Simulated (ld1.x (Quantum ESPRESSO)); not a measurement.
# Pt: generating and testing a PAW potential, part 2 of 2

Aim: build the potential from the settings below, then test how well it stands in for the atom: other configurations, scattering, ghost states and the plane-wave cutoff that it needs.

ld1.x (Quantum ESPRESSO) 7.5; PBEsol, scalar-relativistic. Earlier steps stand in the parts before.

## 3. Configuration tests

Pt.test.in

```
 &input
   title='Pt', zed=78., rel=1, dft='PBESOL', iswitch=2,
   config='[Xe] 4f14 5d9 6s1 6p0'
 /
 &test
   file_pseudo='Pt.UPF', nconf=8,
   configts(1)='4f14 5d9 6s1 6p0',
   configts(2)='4f14 5d9 6s0 6p0',
   configts(3)='4f14 5d8 6s0 6p0',
   configts(4)='4f14 5d7 6s0 6p0',
   configts(5)='4f14 5d9 6s0 6p1',
   configts(6)='4f14 5d8 6s1 6p0',
   configts(7)='4f14 5d9.5 6s0.5 6p0',
   configts(8)='4f14 5d10 6s0 6p0'
 /
```

Run with:

```
$ ld1.x < Pt.test.in > Pt.test.out
```

Pt.test.out, the pseudopotential blocks, each with the warnings that came before it:

```text
     ---------------------- Testing the pseudopotential ----------------------

     Pt
     scalar relativistic calculation

     atomic number is 78.00   valence charge is 24.00
     dft =SLA  PW   PSX  PSC   lsd =0 sic =0 latt =0  beta=0.20 tr2=1.0E-14
     mesh =1277 r(mesh) =  98.81913 xmin = -7.00 dx = 0.01250

     n l     nl             e AE (Ry)        e PS (Ry)    De AE-PS (Ry)
     4 3     4F   1(14.00)       -5.15511       -5.15513        0.00002
     3 2     5D   1( 9.00)       -0.45326       -0.45327        0.00000
     1 0     6S   1( 1.00)       -0.41873       -0.41873        0.00000
     2 1     6P   1( 0.00)       -0.05721       -0.05721        0.00000

     eps = 1.4E-16  iter =  6

     Etot =  -36816.733069 Ry,  -18408.366535 Ha, -500917.171929 eV
     Etotps = -1262.282755 Ry,    -631.141377 Ha,  -17174.231795 eV

     Ekin =    1458.386682 Ry,     729.193341 Ha,   19842.361652 eV
     Encl =   -2612.957859 Ry,   -1306.478929 Ha,  -35551.102772 eV
     Ehrt =     590.357785 Ry,     295.178893 Ha,    8032.226860 eV
     Ecxc =    -698.069363 Ry,    -349.034682 Ha,   -9497.717534 eV
     (Ecc =    -114.643421 Ry,     -57.321711 Ha,   -1559.803210 eV)

     ---------------------- End of pseudopotential test ----------------------

     Warning: n=4, l=3 expected 0 nodes, found 1
     ---------------------- Testing the pseudopotential ----------------------

     Pt
     [...]
     n l     nl             e AE (Ry)        e PS (Ry)    De AE-PS (Ry)
     4 3     4F   1(14.00)       -5.75705       -5.72384       -0.03321  !
     3 2     5D   1( 9.00)       -1.05345       -1.05201       -0.00144
     1 0     6S   1( 0.00)       -0.94766       -0.93924       -0.00842  !
     2 1     6P   1( 0.00)       -0.48245       -0.46255       -0.01990  !

     eps = 9.4E-15  iter = 25

     Etot =  -36816.055030 Ry,  -18408.027515 Ha, -500907.946740 eV
     Etotps = -1261.634333 Ry,    -630.817166 Ha,  -17165.409566 eV
     dEtot_ae =       0.678039 Ry
     dEtot_ps =       0.648422 Ry,   Delta E=       0.029617 Ry

     [...]
     ---------------------- End of pseudopotential test ----------------------

     ---------------------- Testing the pseudopotential ----------------------

     Pt
     [...]
     n l     nl             e AE (Ry)        e PS (Ry)    De AE-PS (Ry)
     4 3     4F   1(14.00)       -6.70013       -6.68610       -0.01403  !
     3 2     5D   1( 8.00)       -1.90428       -1.90724        0.00296
     1 0     6S   1( 0.00)       -1.62648       -1.61889       -0.00758  !
     2 1     6P   1( 0.00)       -1.04624       -1.02382       -0.02242  !

     eps = 7.2E-15  iter = 21

     Etot =  -36814.585326 Ry,  -18407.292663 Ha, -500887.950396 eV
     Etotps = -1260.157679 Ry,    -630.078840 Ha,  -17145.318669 eV
     dEtot_ae =       2.147743 Ry
     dEtot_ps =       2.125076 Ry,   Delta E=       0.022668 Ry

     [...]
     ---------------------- End of pseudopotential test ----------------------

     ---------------------- Testing the pseudopotential ----------------------

     Pt
     [...]
     n l     nl             e AE (Ry)        e PS (Ry)    De AE-PS (Ry)
     4 3     4F   1(14.00)       -7.76635       -7.79109        0.02474  !
     3 2     5D   1( 7.00)       -2.85146       -2.86694        0.01547  !
     1 0     6S   1( 0.00)       -2.37619       -2.37687        0.00068
     2 1     6P   1( 0.00)       -1.69056       -1.68188       -0.00869  !

     eps = 7.4E-15  iter = 27

     Etot =  -36812.215138 Ry,  -18406.107569 Ha, -500855.702347 eV
     Etotps = -1257.767702 Ry,    -628.883851 Ha,  -17112.801369 eV
     dEtot_ae =       4.517931 Ry
     dEtot_ps =       4.515053 Ry,   Delta E=       0.002878 Ry

     [...]
     ---------------------- End of pseudopotential test ----------------------

     Warning: convergence not achieved
     ---------------------- Testing the pseudopotential ----------------------

     Pt
     [...]
     n l     nl             e AE (Ry)        e PS (Ry)    De AE-PS (Ry)
     4 3     4F   1(14.00)       -5.30416       -5.28211       -0.02205  !
     3 2     5D   1( 9.00)       -0.59831       -0.59406       -0.00425
     1 0     6S   1( 0.00)       -0.52718       -0.52626       -0.00092
     2 1     6P   1( 1.00)       -0.13406       -0.13606        0.00200

     eps = 3.9E-06  iter =201

     Etot =  -36816.355703 Ry,  -18408.177852 Ha, -500912.037607 eV
     Etotps = -1261.916709 Ry,    -630.958355 Ha,  -17169.251491 eV
     dEtot_ae =       0.377366 Ry
     dEtot_ps =       0.366046 Ry,   Delta E=       0.011320 Ry

     [...]
     ---------------------- End of pseudopotential test ----------------------

     ---------------------- Testing the pseudopotential ----------------------

     Pt
     [...]
     n l     nl             e AE (Ry)        e PS (Ry)    De AE-PS (Ry)
     4 3     4F   1(14.00)       -5.99359       -6.00235        0.00876  !
     3 2     5D   1( 8.00)       -1.21561       -1.21853        0.00292
     1 0     6S   1( 1.00)       -1.03006       -1.03244        0.00238
     2 1     6P   1( 0.00)       -0.53278       -0.53716        0.00437

     eps = 9.5E-15  iter = 13

     Etot =  -36815.909838 Ry,  -18407.954919 Ha, -500905.971306 eV
     Etotps = -1261.459036 Ry,    -630.729518 Ha,  -17163.024532 eV
     dEtot_ae =       0.823231 Ry
     dEtot_ps =       0.823719 Ry,   Delta E=      -0.000488 Ry

     [...]
     ---------------------- End of pseudopotential test ----------------------

     ---------------------- Testing the pseudopotential ----------------------

     Pt
     [...]
     n l     nl             e AE (Ry)        e PS (Ry)    De AE-PS (Ry)
     4 3     4F   1(14.00)       -5.06000       -5.08491        0.02491  !
     3 2     5D   1( 9.50)       -0.38898       -0.38934        0.00036
     1 0     6S   1( 0.50)       -0.38898       -0.38307       -0.00591  !
     2 1     6P   1( 0.00)       -0.04572       -0.04081       -0.00491

     eps = 8.9E-15  iter = 21

     Etot =  -36816.741725 Ry,  -18408.370862 Ha, -500917.289692 eV
     Etotps = -1262.296716 Ry,    -631.148358 Ha,  -17174.421751 eV
     dEtot_ae =      -0.008655 Ry
     dEtot_ps =      -0.013962 Ry,   Delta E=       0.005306 Ry

     [...]
     ---------------------- End of pseudopotential test ----------------------

     ---------------------- Testing the pseudopotential ----------------------

     Pt
     [...]
     n l     nl             e AE (Ry)        e PS (Ry)    De AE-PS (Ry)
     4 3     4F   1(14.00)       -4.97184       -4.93298       -0.03886  !
     3 2     5D   1(10.00)       -0.32915       -0.32837       -0.00077
     1 0     6S   1( 0.00)       -0.36070       -0.35541       -0.00529  !
     2 1     6P   1( 0.00)       -0.03510       -0.02758       -0.00751  !

     eps = 6.4E-15  iter = 26

     Etot =  -36816.733870 Ry,  -18408.366935 Ha, -500917.182822 eV
     Etotps = -1262.313407 Ry,    -631.156703 Ha,  -17174.648836 eV
     dEtot_ae =      -0.000801 Ry
     dEtot_ps =      -0.030652 Ry,   Delta E=       0.029851 Ry

     [...]
     ---------------------- End of pseudopotential test ----------------------
```

1 test gave no usable energy difference (4f14 5d9 6s0 6p1).

The tests as a table, with energies relative to 4f14 5d9 6s1 6p0. A star marks tests that logged a warning. The frozen-core shift comes from a second all-electron run, not shown, with the core orbitals held at their reference shape; it is that run's ΔE less the relaxed one.

```tsv
valence configuration	charge	ΔE all-electron (eV)	error AE − PS (meV)	frozen-core shift (meV)
4f14 5d9 6s0 6p0 *	+1	9.225	+403	+5.5
4f14 5d8 6s0 6p0	+2	29.222	+308	+34
4f14 5d7 6s0 6p0	+3	61.470	+39	+192
4f14 5d8 6s1 6p0	+1	11.201	-6.6	+18
4f14 5d9.5 6s0.5 6p0	0	-0.118	+72	+6.8
4f14 5d10 6s0 6p0	0	-0.011	+406	+20
```

## 4. Scattering by logarithmic derivatives

Taken from the files of the generation run. The phase is arctan(r·u′/u) with u = r·R, unwrapped, with energies in Ry. A pole is an energy at which the radial function vanishes at the test radius. The pseudo phase is shifted by a multiple of π to meet the all-electron one at the reference energy. Levels narrower than the energy grid can be missing from the poles. Left out: s, where the overlap operator is not positive , so their phases aren't trusted. The last column is the largest difference on the grid between −1 and +1 Ry.

```tsv
channel	radius (bohr)	reference (Ry)	poles AE	poles PS	window around the reference with phases within 0.05 rad (Ry)	largest difference near zero (rad)
p	3.76	-0.06	-4.11, 0.83, 4.81	0.83, 3.92	-4.1 to 2.1	0.000
d	3.76	-0.45	-0.40, 2.35	-0.40, 2.35	the whole range	0.001
f	3.76	-5.16	2.08	2.07, 4.99	below 3.1	0.001
```

Phases (rad) along the scan:

| E (Ry) | f AE | f PS | d AE | d PS |
| --- | --- | --- | --- | --- |
| -7.00 | 1.474 | 1.474 | 1.471 | 1.471 |
| -6.48 | 1.471 | 1.471 | 1.467 | 1.467 |
| -5.96 | 1.467 | 1.467 | 1.463 | 1.463 |
| -5.44 | 1.462 | 1.462 | 1.458 | 1.458 |
| -4.92 | 1.458 | 1.458 | 1.452 | 1.452 |
| -4.40 | 1.452 | 1.452 | 1.446 | 1.446 |
| -3.88 | 1.445 | 1.445 | 1.438 | 1.438 |
| -3.36 | 1.437 | 1.437 | 1.428 | 1.428 |
| -2.84 | 1.428 | 1.428 | 1.416 | 1.416 |
| -2.32 | 1.416 | 1.416 | 1.400 | 1.400 |
| -1.80 | 1.400 | 1.400 | 1.377 | 1.377 |
| -1.28 | 1.379 | 1.379 | 1.340 | 1.340 |
| -0.76 | 1.348 | 1.348 | 1.240 | 1.240 |
| -0.24 | 1.296 | 1.296 | -1.771 | -1.771 |
| 0.28 | 1.185 | 1.185 | -2.006 | -2.006 |
| 0.80 | 0.772 | 0.771 | -2.865 | -2.865 |
| 1.32 | -1.026 | -1.030 | -4.339 | -4.339 |
| 1.84 | -1.489 | -1.491 | -4.609 | -4.609 |
| 2.36 | -1.650 | -1.653 | -4.715 | -4.715 |
| 2.88 | -1.860 | -1.872 | -4.791 | -4.792 |
| 3.40 | -3.515 | -3.635 | -4.887 | -4.888 |
| 3.92 | -4.499 | -4.511 | -5.130 | -5.133 |
| 4.44 | -4.639 | -4.644 | -6.825 | -6.843 |
| 4.96 | -4.705 | -4.710 | -7.599 | -7.601 |

## 5. Cutoff and ghost test in a Bessel basis

This step uses the generator's waves and projectors in a separate script. Basis: spherical Bessel functions vanishing at 20 bohr, q² up to the cutoff; potential fixed at the reference.

No cutoffs are read. The overlap operator is not positive in s (lowest eigenvalue -0.048), so the test is not defined there. Ghost test: ghost state, bound below the all-electron valence or empty levels of the same l: p at -1423.6 eV (s not tested).

## 6. Summary of results

This closing draws on all 2 parts.

```
                                                quantity                                              value
                                                 cutoffs                                     not determined
                                            bound ghosts                                   p at -1423.58 eV
                            largest test error (AE − PS)  +406 meV, for 4f14 5d10 6s0 6p0 (1 test unsolved)
largest phase difference near zero energy, channels read                                          0.001 rad
         lowest eigenvalue of the overlap (Bessel basis)                                         -0.048 (s)
```

In words: It has a bound ghost (p), a state that the atom doesn't have, and that rules the file out. The overlap operator is not positive definite in s, so a plane-wave run would break down once the basis is large enough. By total energies transferability is poor: the largest error is 406 meV on 0.0 eV, for 4f14 5d10 6s0 6p0. Freezing the core alone would shift it much less, so the error comes from the pseudisation. Of the tests 1 gave no usable energy difference, which is a warning in itself. No cutoffs are read. Near zero energy the phases of the channels with partial waves that could be evaluated agree within 0.001 rad. All of this concerns the isolated atom, not yet a solid.

Run time: the calculation behind this took 7.5 s of wall time on one thread of Arm Neoverse V1. The machine was shared with other jobs.
